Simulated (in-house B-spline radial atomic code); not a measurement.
**V¹¹⁺: ionisation energy by several methods**

How far do functionals differ on the ionisation energy of V¹¹⁺? Each run solves V¹¹⁺ and then the next ion ([Ne] 3s1).

The numbers are computed with in-house B-spline radial atomic code version 1 (scalar-relativistic (X2C), several functionals, spin-polarised, exact exchange averaged over the configuration; spherical all-electron atom at the radial basis limit), except any that are marked as measured or tabulated.

## Step 1: The atom as given

```
element       : vanadium (Z = 23)
charge        : +11
electrons     : 12
configuration : [Ne] 3s2
nucleus       : Fermi, rms radius 3.600 fm
```

The outer shells:

[Ne] 3s2
```
[Ne] core
3s [↑↓]
```

Where spins are not typed, each open shell is filled with up spins first.

## Step 2: LC-ωPBE, a range-separated hybrid

The run's settings:

```ini
Z = 23
electrons = 12.0
configuration = [Ne] 3s2
hamiltonian = x2c
method = lc_wpbe
spin_polarised = True
nucleus = fermi
rms_radius = 3.6002
mass_number = 51
atomic_mass = 50.943957664
speed_of_light = 137.035999084
exact_exchange = averaged over the configuration
```

On the command line:

```bash
$ python run_scf.py task.json out
```

task.json lists these runs, among others, and the program works through them in turn.

From the run's result record (rounded, not every field):

```text
{
  "status": "converged",
  "scf [iteration, energy, orbital gradient]": [
    [1, -889.847138909, 1.59],
    [2, -900.506265205, 0.344],
    [3, -900.939046428, 0.135],
    [4, -901.009520336, 0.0527],
    [5, -901.022110915, 0.0118],
    [6, -901.022717648, 6.87e-05],
    [7, -901.022717656, 2.79e-06],
    [8, -901.022717656, 3.6e-08]
  ],
  "energy [hartree]": {"total": -901.022717656, "kinetic": 911.362489862, "nuclear": -2012.45499222, "coulomb": 237.360838239, "exact_exchange": -2.66574443763, "xc": -34.6253090943},
  "orbitals [hartree, bohr; up spins, the down spins are equal]": [
    ["name", "occ", "eps", "<r>", "<r^2>", "<1/r>", "r_max"],
    ["1s up", 1.0, -208.02205, 0.066127, 0.0058932, 23.097, 0.043171],
    ["2s up", 1.0, -32.54392, 0.30479, 0.10962, 4.8852, 0.25416],
    ["2p up", 3.0, -28.968223, 0.2702, 0.089636, 4.7535, 0.20654],
    ["3s up", 1.0, -11.09143, 0.80964, 0.74485, 1.7818, 0.74962]
  ],
  "sum_r [bohr^k]": {"-1": 88.04945, "1": 3.982341, "2": 2.258537},
  "ionisation_energy [hartree]": 11.3303214
}
```

Wall time 0.19 s (1 thread, shared host).

The run also solves the next ion with the same method; the record keeps the difference, ionisation_energy.

## Step 3: r2SCAN0, a global hybrid

The settings differ from step 2 so:

```diff
@@ -4,3 +4,3 @@
 hamiltonian = x2c
-method = lc_wpbe
+method = r2scan0
 spin_polarised = True
```

Result record:

```text
{
  "status": "converged",
  "iterations": 7,
  "energy [hartree]": {"total": -901.157554455, "kinetic": 911.464198181, "nuclear": -2012.59096944, "coulomb": 237.410772412, "exact_exchange": -9.24114662527, "xc": -28.2004089868},
  "orbitals [hartree, bohr; up spins, the down spins are equal]": [
    ["name", "occ", "eps", "<r>"],
    ["1s up", 1.0, -209.82761, 0.066123],
    ["2s up", 1.0, -33.048521, 0.3035],
    ["2p up", 3.0, -29.279093, 0.26986],
    ["3s up", 1.0, -10.987543, 0.81323]
  ],
  "sum_r [bohr^k]": {"-1": 88.05448, "1": 3.984851, "2": 2.26475},
  "ionisation_energy [hartree]": 11.2676314
}
```

It took 0.19 s on 1 thread, shared host.

Meta-GGA runs start from a PBE run whose iterations are not counted.

## Step 4: ωB97X, a range-separated hybrid

The settings differ from step 3 so:

```diff
@@ -4,3 +4,3 @@
 hamiltonian = x2c
-method = r2scan0
+method = wb97x
 spin_polarised = True
```

Result record:

```text
{
  "status": "converged",
  "iterations": 9,
  "energy [hartree]": {"total": -901.286897718, "kinetic": 911.695303472, "nuclear": -2012.88298349, "coulomb": 237.471658018, "exact_exchange": -7.52421228857, "xc": -30.0466634315},
  "orbitals [hartree, bohr; up spins, the down spins are equal]": [
    ["name", "occ", "eps", "<r>"],
    ["1s up", 1.0, -208.89924, 0.066112],
    ["2s up", 1.0, -32.79977, 0.30423],
    ["2p up", 3.0, -29.145629, 0.27003],
    ["3s up", 1.0, -11.083064, 0.80873]
  ],
  "sum_r [bohr^k]": {"-1": 88.06801, "1": 3.97831, "2": 2.251018},
  "ionisation_energy [hartree]": 11.2618686
}
```

Wall time 0.35 s (1 thread, shared host).

## Step 5: The ladder

| method | rung | total energy (hartree) | ΔSCF (eV) | −ε highest (eV) | ΔSCF less tabulated (eV) |
| --- | --- | --- | --- | --- | --- |
| r2SCAN0 | global hybrid | -901.1576 | 306.61 | 298.99 (3s up) | -1.89 |
| LC-ωPBE | range-separated hybrid | -901.0227 | 308.31 | 301.81 (3s up) | -0.19 |
| ωB97X | range-separated hybrid | -901.2869 | 306.45 | 301.59 (3s up) | -2.05 |

Against the tabulated ionisation energy, 308.5 ± 0.3 eV (semi-empirical; NIST Atomic Spectra Database), the best here is LC-ωPBE (-0.19 eV) and the worst ωB97X (-2.05 eV, or 0.66 %). Relativistic terms that these runs lack can be as large as the gaps between close methods, so the nearest may be so by luck.

What each method cost (CPU seconds, one thread, shared host; runs marked * also made radial tables):

| method | CPU time | miss (eV) |
| --- | --- | --- |
| r2SCAN0 | 0.19 s | -1.89 |
| LC-ωPBE | 0.19 s | -0.19 |
| ωB97X | 0.35 s | -2.05 |
